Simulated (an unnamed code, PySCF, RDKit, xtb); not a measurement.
# Which structure has the formula C2H6FInSi?, part 2 of 2

Given the formula C2H6FInSi and nothing else, which arrangement of the atoms is the most stable in the gas at 1000 K, and what are its properties?

xtb, the unnamed code and PySCF; isolated molecules. Earlier steps stand in the parts before.

## (11) c963 at CCSD(T)/def2-SVP

input.yaml

```yaml
crystal:
  periodic: [false, false, false]
  atoms:
    - {symbol: C, position_ang: [-0.011903, 1.068715, -0.094213]}
    - {symbol: C, position_ang: [0.218319, -0.374839, -0.545472]}
    - {symbol: F, position_ang: [-0.030000, -2.649285, 1.041330]}
    - {symbol: In, position_ang: [-1.896891, -1.422881, -0.662571]}
    - {symbol: Si, position_ang: [1.111911, -1.522660, 0.559656]}
    - {symbol: H, position_ang: [-0.323203, 1.127134, 0.962853]}
    - {symbol: H, position_ang: [-0.799914, 1.579620, -0.678464]}
    - {symbol: H, position_ang: [0.889421, 1.700039, -0.185478]}
    - {symbol: H, position_ang: [1.613167, -0.935916, 1.839634]}
    - {symbol: H, position_ang: [0.621741, -0.425258, -1.572784]}
    - {symbol: H, position_ang: [2.173323, -2.343189, -0.095822]}
basis:
  gaussian: {orbitals: def2-SVP}
total_charge: 0
correlation: {method: ccsd_t, frozen_orbitals: {Si: 5, In: 4, C: 1, F: 1, H: 0}}
```

On the command line:

```
$ dft run input.yaml --threads 2 --pin off --max-ram 4350MiB --events-out events.jsonl --progress --plain --runs-dir runs
```

Standard output, cut to the lines that bear on the results:

```text
Warning: RAYON_NUM_THREADS=2 ignored (pool sized by the plan → 2); use --threads N
Functional definition: HF
  name "HF"
[...]
1236 factors; integrals over basis functions are off by at most 1.3e-3 eV
[...]
mean field -17868.00824466 eV, -656.6371916202 hartree, gradient 9.5e-6 eV, S^2 0.000000; 0 other end points of the search recorded, 0 dependent functions left out
12 core orbitals not correlated: weight in the atoms' cores, before any rotation towards them, 1.000 or more for the frozen orbitals, at most 0.000 for the correlated occupied ones
reference -17868.00824466 eV, -656.6371916202 hartree; 19, 19 occupied and 85, 85 virtual orbitals, 1236 factors
second order -17.43869048 eV of doubles, -0.00000000 eV of singles
cycle   1  -18.24949054 eV  change   -8.1e-1 eV  update   1.1e-1
[...]
cycle  10  -18.90274744 eV  change   -3.0e-6 eV  update   2.7e-5
perturbative correction -0.52549966 eV, -0.0193117563 hartree
Total energy: -17887.43649175 eV, -657.3511665320 hartree
```

Wall time 22 s (2 threads of Arm Neoverse V1, shared host); peak memory 0.66 GiB.

## (12) Putting it together

Energies in kcal/mol from c785b; G adds the thermal terms to the CCSD(T)/def2-SVP + MP2/def2-TZVPP - MP2/def2-SVP energy. The columns left of the relaxed level are at the tight-binding geometries.

```
label                      SMILES     spin  GFN2-xTB  HF/STO-3G  r2SCAN-D4/def2-SVP  PBE0-D3(BJ)/def2-SVP  HF/def2-SVP  MP2/def2-SVP  CCSD(T)/def2-SVP + MP2/def2-TZVPP - MP2/def2-SVP     G  share at equilibrium     T1
c785b  [CH3][SiH]([F])[CH2][In] ‡  singlet       0.0        0.0                 0.0                   0.0          0.0           0.0                                               0.0   0.0               100.0 %  0.011
 c963  [CH3][CH]([In])[SiH2][F] ‡  singlet      -0.7       14.1                15.8                  15.7         16.3          14.4                                              16.7  16.9               < 0.1 %  0.011
c471a   [F][SiH2][CH2][CH2][In] ‡  singlet       2.2        4.8                19.0                  20.2         20.3          19.1                                              21.5  25.4               < 0.1 %  0.011
```

‡ marks the bonded skeleton alone, with all bonds drawn single: no Lewis structure was assigned that passes a check against the bond lengths.

Lowest found: c785b, `[CH3][SiH]([F])[CH2][In]` ‡, a singlet of point group C1. Bond lengths: C1–In4 2.331 Å, C1–Si5 1.829 Å, C2–Si5 1.867 Å, F3–Si5 1.677 Å, C1–H6 1.103 Å, C1–H7 1.103 Å, C2–H8 1.101 Å, C2–H9 1.101 Å, C2–H10 1.101 Å, Si5–H11 1.495 Å. Some angles: In4–C1–Si5 103.3°, C1–Si5–C2 116.3°, C1–Si5–F3 103.7°, C2–Si5–F3 105.3°, In4–C1–H6 108.0°, In4–C1–H7 108.6°, Si5–C1–H6 114.1°, Si5–C1–H7 113.8°, C1–Si5–H11 115.0°, C2–Si5–H11 111.2°.

```xyz
11

C    -1.1637    1.6842   -0.6599
C    -2.8474   -0.6335    0.6232
F    -2.0526   -0.5092   -2.0789
In   -1.7474    2.1994   -2.8570
Si   -1.4917   -0.1118   -0.5490
H    -0.1050    1.9579   -0.5157
H    -1.7831    2.2929    0.0208
H    -2.5222   -0.5029    1.6674
H    -3.7498   -0.0206    0.4713
H    -3.1215   -1.6897    0.4779
H    -0.2771   -0.9670   -0.3842
```

‡ marks the bonded skeleton alone, with all bonds drawn single: no Lewis structure was assigned that passes a check against the bond lengths.

## (13) Density, orbitals and dipole (PBE0/def2-SVPD)

input.yaml

```yaml
crystal:
  periodic: [false, false, false]
  atoms:
    - {symbol: C, position_ang: [-1.163683, 1.684207, -0.659947]}
    - {symbol: C, position_ang: [-2.847356, -0.633530, 0.623210]}
    - {symbol: F, position_ang: [-2.052624, -0.509192, -2.078887]}
    - {symbol: In, position_ang: [-1.747446, 2.199369, -2.857040]}
    - {symbol: Si, position_ang: [-1.491663, -0.111836, -0.548992]}
    - {symbol: H, position_ang: [-0.105005, 1.957899, -0.515668]}
    - {symbol: H, position_ang: [-1.783070, 2.292883, 0.020798]}
    - {symbol: H, position_ang: [-2.522239, -0.502906, 1.667444]}
    - {symbol: H, position_ang: [-3.749801, -0.020558, 0.471347]}
    - {symbol: H, position_ang: [-3.121533, -1.689650, 0.477855]}
    - {symbol: H, position_ang: [-0.277094, -0.966955, -0.384237]}
basis:
  gaussian: {orbitals: def2-SVPD}
hamiltonian: {xc: {name: PBE0}}
output: {forces: true, orbitals: {seedname: orbitals}}
```

On the command line:

```
$ dft run input.yaml --threads 2 --pin off --max-ram 4350MiB --events-out events.jsonl --progress --plain --runs-dir runs
```

Standard output, cut to the lines that bear on the results:

```text
Warning: RAYON_NUM_THREADS=2 ignored (pool sized by the plan → 2); use --threads N
[... 2 set-up lines as earlier in the session ...]
[...]
1755 factors; integrals over basis functions are off by at most 1.2e-3 eV
[...]
mean field -17928.06558812 eV, -658.8442582841 hartree, gradient 2.1e-5 eV, S^2 0.000000; 0 other end points of the search recorded, 0 dependent functions left out
[...]
Atom 6 at    -1.783070     2.292883     0.020798 Å, force     0.021790    -0.016384    -0.014493 eV/Å
Atom 7 at    -2.522239    -0.502906     1.667444 Å, force    -0.007384    -0.003488    -0.031837 eV/Å
Atom 8 at    -3.749801    -0.020558     0.471347 Å, force     0.016004    -0.023603     0.014602 eV/Å
Atom 9 at    -3.121533    -1.689650     0.477855 Å, force     0.004408     0.026858     0.011573 eV/Å
Atom 10 at    -0.277094    -0.966955    -0.384237 Å, force    -0.005469    -0.014705    -0.031798 eV/Å
Dipole moment:    -0.012235     0.273327     0.170585 e Å
```

It took 8.7 s on 2 threads of Arm Neoverse V1, shared host; peak memory 0.52 GiB.

## (14) Frequencies after a tight-binding relaxation (GFN2-xTB)

start.xyz

```xyz
11
c785b
C     -1.163683     1.684207    -0.659947
C     -2.847356    -0.633530     0.623210
F     -2.052624    -0.509192    -2.078887
In    -1.747446     2.199369    -2.857040
Si    -1.491663    -0.111836    -0.548992
H     -0.105005     1.957899    -0.515668
H     -1.783070     2.292883     0.020798
H     -2.522239    -0.502906     1.667444
H     -3.749801    -0.020558     0.471347
H     -3.121533    -1.689650     0.477855
H     -0.277094    -0.966955    -0.384237
```

On the command line:

```
$ xtb start.xyz --gfn 2 --ohess tight
```

Standard output, cut to the lines that bear on the results:

```text
[...]
         ::                     SUMMARY                     ::
         :::::::::::::::::::::::::::::::::::::::::::::::::::::
         :: total energy             -15.084784721276 Eh    ::
         :: gradient norm              0.000425358629 Eh/a0 ::
         :: HOMO-LUMO gap              3.798764254610 eV    ::
         ::.................................................::
         :: SCC energy               -15.211940777193 Eh    ::
         :: -> isotropic ES            0.042707530789 Eh    ::
         :: -> anisotropic ES          0.004135215563 Eh    ::
         :: -> anisotropic XC         -0.000025579084 Eh    ::
         :: -> dispersion             -0.007802940288 Eh    ::
         :: repulsion energy           0.127156055917 Eh    ::
         :: add. restraining           0.000000000000 Eh    ::
         :: total charge              -0.000000000000 e     ::
         :::::::::::::::::::::::::::::::::::::::::::::::::::::
[...]
          | TOTAL ENERGY              -15.084784721277 Eh   |
          | TOTAL ENTHALPY            -15.004247523870 Eh   |
          | TOTAL FREE ENERGY         -15.048103577649 Eh   |
          | GRADIENT NORM               0.000425360468 Eh/α |
[...]
```

## (15) Electronic excitations (TD-CAM-B3LYP/def2-SVPD)

An in-house driver calls PySCF's response routines at TD-CAM-B3LYP/def2-SVPD; it has no typed input.

Standard output:

```text
coarse grid: 44992 points
cycle   1  E = -657.5492195400  dE = -1.969e+01  |g| = 2.181e+00  |ddm| = 1.412e+01
cycle   2  E = -606.1399629626  dE =  5.141e+01  |g| = 9.613e+00  |ddm| = 6.008e+01
cycle   3  E = -658.9939575822  dE = -5.285e+01  |g| = 5.611e-01  |ddm| = 5.985e+01
cycle   4  E = -659.0175420091  dE = -2.358e-02  |g| = 5.743e-01  |ddm| = 1.466e+00
cycle   5  E = -659.0694102346  dE = -5.187e-02  |g| = 6.006e-02  |ddm| = 4.399e-01
cycle   6  E = -659.0701636270  dE = -7.534e-04  |g| = 1.745e-02  |ddm| = 1.189e-01
cycle   7  E = -659.0702688339  dE = -1.052e-04  |g| = 6.576e-03  |ddm| = 3.550e-02
cycle   8  E = -659.0702843255  dE = -1.549e-05  |g| = 2.704e-03  |ddm| = 1.388e-02
cycle   9  E = -659.0702873653  dE = -3.040e-06  |g| = 8.575e-04  |ddm| = 5.120e-03
final grid: 92224 points
cycle  10  E = -659.0702468364  dE = -4.140e-07  |g| = 7.893e-04  |ddm| = 4.429e-03
cycle  11  E = -659.0702468600  dE = -2.360e-08  |g| = 8.852e-04  |ddm| = 2.195e-03
cycle  12  E = -659.0702470794  dE = -2.194e-07  |g| = 8.437e-05  |ddm| = 1.091e-03
cycle  13  E = -659.0702470881  dE = -8.651e-09  |g| = 5.335e-05  |ddm| = 3.244e-04
cycle  14  E = -659.0702470910  dE = -2.951e-09  |g| = 2.474e-05  |ddm| = 2.424e-04
cycle  15  E = -659.0702470912  dE = -1.812e-10  |g| = 2.576e-06  |ddm| = 4.914e-05
converged SCF energy = -659.0702470912

Static polarisability (au): isotropic 97.838, principal 82.901 85.213 125.401

Singlet excitations
state   eV       nm        f      main configurations
  1   2.9655    418.1   0.03905   H->L 0.98
  2   3.3928    365.4   0.03647   H->L+1 0.98
  3   5.2314    237.0   0.04304   H->L+2 0.87
  4   5.5222    224.5   0.66032   H->L+3 0.85, H->L+2 0.08
  5   6.1595    201.3   0.02547   H->L+4 0.58, H->L+7 0.21
  6   6.5040    190.6   0.00934   H->L+5 0.45, H->L+7 0.21, H->L+4 0.21
  7   6.6288    187.0   0.03066   H->L+8 0.83, H->L+7 0.10
  8   6.6893    185.3   0.02845   H->L+6 0.41, H-2->L 0.30, H-1->L 0.15

Triplet excitations (Tamm-Dancoff, eV): 2.2283 2.6318 4.6393
```

The roots found:

```
excited state  energy (eV)  strength
            1        2.966    0.0391
            2        3.393    0.0365
            3        5.231    0.0430
            4        5.522    0.6603
            5        6.160    0.0255
            6        6.504    0.0093
            7        6.629    0.0307
            8        6.689    0.0284
```

## (16) The cation at the same geometry (PBE0/def2-SVPD)

Changes to input.yaml since step 13:

```diff
@@ -16,3 +16,4 @@
   gaussian: {orbitals: def2-SVPD}
-hamiltonian: {xc: {name: PBE0}}
-output: {forces: true, orbitals: {seedname: orbitals}}
+total_charge: 1
+magnetization: {spin_polarized: true, initial_magnetization: 1}
+hamiltonian: {xc: pbe0}
```

On the command line:

```
$ dft run input.yaml --threads 2 --pin off --max-ram 4350MiB --events-out events.jsonl --progress --plain --runs-dir runs
```

Standard output, cut to the lines that bear on the results:

```text
Warning: RAYON_NUM_THREADS=2 ignored (pool sized by the plan → 2); use --threads N
[... 2 set-up lines as earlier in the session ...]
[...]
1567 factors; their error is unknown
[...]
mean field -17920.62461323 eV, -658.5708075004 hartree, gradient 2.4e-5 eV, S^2 0.761548; 0 other end points of the search recorded, 0 dependent functions left out
reference -17920.62465237 eV, -658.5708089388 hartree; 31, 30 occupied and 136, 137 virtual orbitals, 1567 factors
Total energy: -17920.62465237 eV, -658.5708089388 hartree
```

Run time: 11 s. Hardware: 2 threads of Arm Neoverse V1, shared host; peak memory 0.62 GiB.

Difference from the parent: 7.44 eV.

## (17) The anion at the same geometry (PBE0/def2-SVPD)

input.yaml

```yaml
crystal:
  periodic: [false, false, false]
  atoms:
    - symbol: C
      position_ang: [-1.163683, 1.684207, -0.659947]
    - symbol: C
      position_ang: [-2.847356, -0.633530, 0.623210]
    - symbol: F
      position_ang: [-2.052624, -0.509192, -2.078887]
    - symbol: In
      position_ang: [-1.747446, 2.199369, -2.857040]
    - symbol: Si
      position_ang: [-1.491663, -0.111836, -0.548992]
    - symbol: H
      position_ang: [-0.105005, 1.957899, -0.515668]
    - symbol: H
      position_ang: [-1.783070, 2.292883, 0.020798]
    - symbol: H
      position_ang: [-2.522239, -0.502906, 1.667444]
    - symbol: H
      position_ang: [-3.749801, -0.020558, 0.471347]
    - symbol: H
      position_ang: [-3.121533, -1.689650, 0.477855]
    - symbol: H
      position_ang: [-0.277094, -0.966955, -0.384237]
basis:
  gaussian:
    orbitals: def2-SVPD
total_charge: -1
magnetization:
  spin_polarized: true
  initial_magnetization: 1
hamiltonian:
  xc: pbe0
scf:
  lower_state_search: "off"
```

On the command line:

```
$ dft run input.yaml --threads 2 --pin off --max-ram 4350MiB --events-out events.jsonl --progress --plain --runs-dir runs
```

Standard output, cut to the lines that bear on the results:

```text
Warning: RAYON_NUM_THREADS=2 ignored (pool sized by the plan → 2); use --threads N
[... 2 set-up lines as earlier in the session ...]
[...]
1567 factors; their error is unknown
[...]
mean field -17928.11171545 eV, -658.8459534323 hartree, gradient 5.5e-6 eV, S^2 0.755263; 0 other end points of the search recorded, 0 dependent functions left out
reference -17928.11175837 eV, -658.8459550095 hartree; 32, 31 occupied and 135, 136 virtual orbitals, 1567 factors
Total energy: -17928.11175837 eV, -658.8459550095 hartree
Checks for a lower state left out: stability, starts, cluster_reference, orbital_swaps, neighbouring_geometries, increment
```

It took 8.7 s on 2 threads of Arm Neoverse V1, shared host; peak memory 0.54 GiB.

Parent less the species with the added electron: 0.05 eV.

## (18) The triplet at the same geometry (PBE0/def2-SVPD)

Changes to input.yaml since step 17:

```diff
@@ -28,9 +28,7 @@
     orbitals: def2-SVPD
-total_charge: -1
+hamiltonian:
+  xc: {name: PBE0}
 magnetization:
   spin_polarized: true
-  initial_magnetization: 1
-hamiltonian:
-  xc: pbe0
-scf:
-  lower_state_search: "off"
+  initial_magnetization: 2
+total_charge: 0
```

On the command line:

```
$ dft run input.yaml --threads 2 --pin off --max-ram 4350MiB --events-out events.jsonl --progress --plain --runs-dir runs
```

Standard output, cut to the lines that bear on the results:

```text
Warning: RAYON_NUM_THREADS=2 ignored (pool sized by the plan → 2); use --threads N
[... 2 set-up lines as earlier in the session ...]
[...]
1567 factors; their error is unknown
[...]
mean field -17925.83298243 eV, -658.7622115383 hartree, gradient 1.2e-5 eV, S^2 2.008034; 2 other end points of the search recorded, 0 dependent functions left out
reference -17925.83302284 eV, -658.7622130235 hartree; 32, 30 occupied and 135, 137 virtual orbitals, 1567 factors
Total energy: -17925.83302284 eV, -658.7622130235 hartree
```

Wall time 16 s (2 threads of Arm Neoverse V1, shared host); peak memory 0.63 GiB.

It lies 2.23 eV above the singlet.

## (19) Summary of results

The summary covers parts 1 to 2.

```
                                                       quantity                                                                       value
                                         lowest structure found                                     [CH3][SiH]([F])[CH2][In] ‡, singlet, C1
                                                  next finalist              [CH3][CH]([In])[SiH2][F] ‡, singlet, 16.9 kcal/mol higher in G
                      share at equilibrium, among the finalists                                                                     100.0 %
                                                         funnel  157 starts, 105 minima at GFN2-xTB, 10 screening runs, 4 relaxed, 3 ranked
harmonic wavenumbers, lowest and highest (PBE0-D3(BJ)/def2-SVP)                                                            33 and 3168 cm⁻¹
                            rotational constants, same geometry                                               0.1785, 0.03196, 0.02974 cm⁻¹
                                 dipole moment (PBE0/def2-SVPD)                                                                      1.55 D
                                   HOMO energy (PBE0/def2-SVPD)                                                                    -5.63 eV
                                   LUMO energy (PBE0/def2-SVPD)                                                                    -1.55 eV
                                 HOMO–LUMO gap (PBE0/def2-SVPD)                                                                     4.08 eV
                     lowest excitation (TD-CAM-B3LYP/def2-SVPD)                                                         2.97 eV (f = 0.039)
                   strongest of the states computed, same level                                                         5.52 eV (f = 0.660)
            lowest triplet excitation, same level, Tamm-Dancoff                                                                     2.23 eV
                                     vertical ionisation energy                                                                     7.44 eV
                                     vertical electron affinity                                                                     0.05 eV
                                  vertical triplet less singlet                                                                    +2.23 eV
```

`[CH3][SiH]([F])[CH2][In]` ‡ comes out lowest. Among the finalists first place is clear (16.9 kcal/mol); structures outside the list aren't covered. HF/STO-3G, r2SCAN-D4/def2-SVP, PBE0-D3(BJ)/def2-SVP, HF/def2-SVP and MP2/def2-SVP already put its bonding pattern lowest among the structures in one piece; GFN2-xTB favours the singlet [CH3][CH2][SiH][In][F] ‡ (c130a, not a finalist). Spin-orbit coupling, which matters for elements this heavy, is left out. One minimum inside the window was never screened. Lowest found is not proven lowest: the search is finite, and each finalist counts with one conformer. Patterns outside the rules of the enumeration were met only by chance.

‡ marks the bonded skeleton alone, with all bonds drawn single: no Lewis structure was assigned that passes a check against the bond lengths.
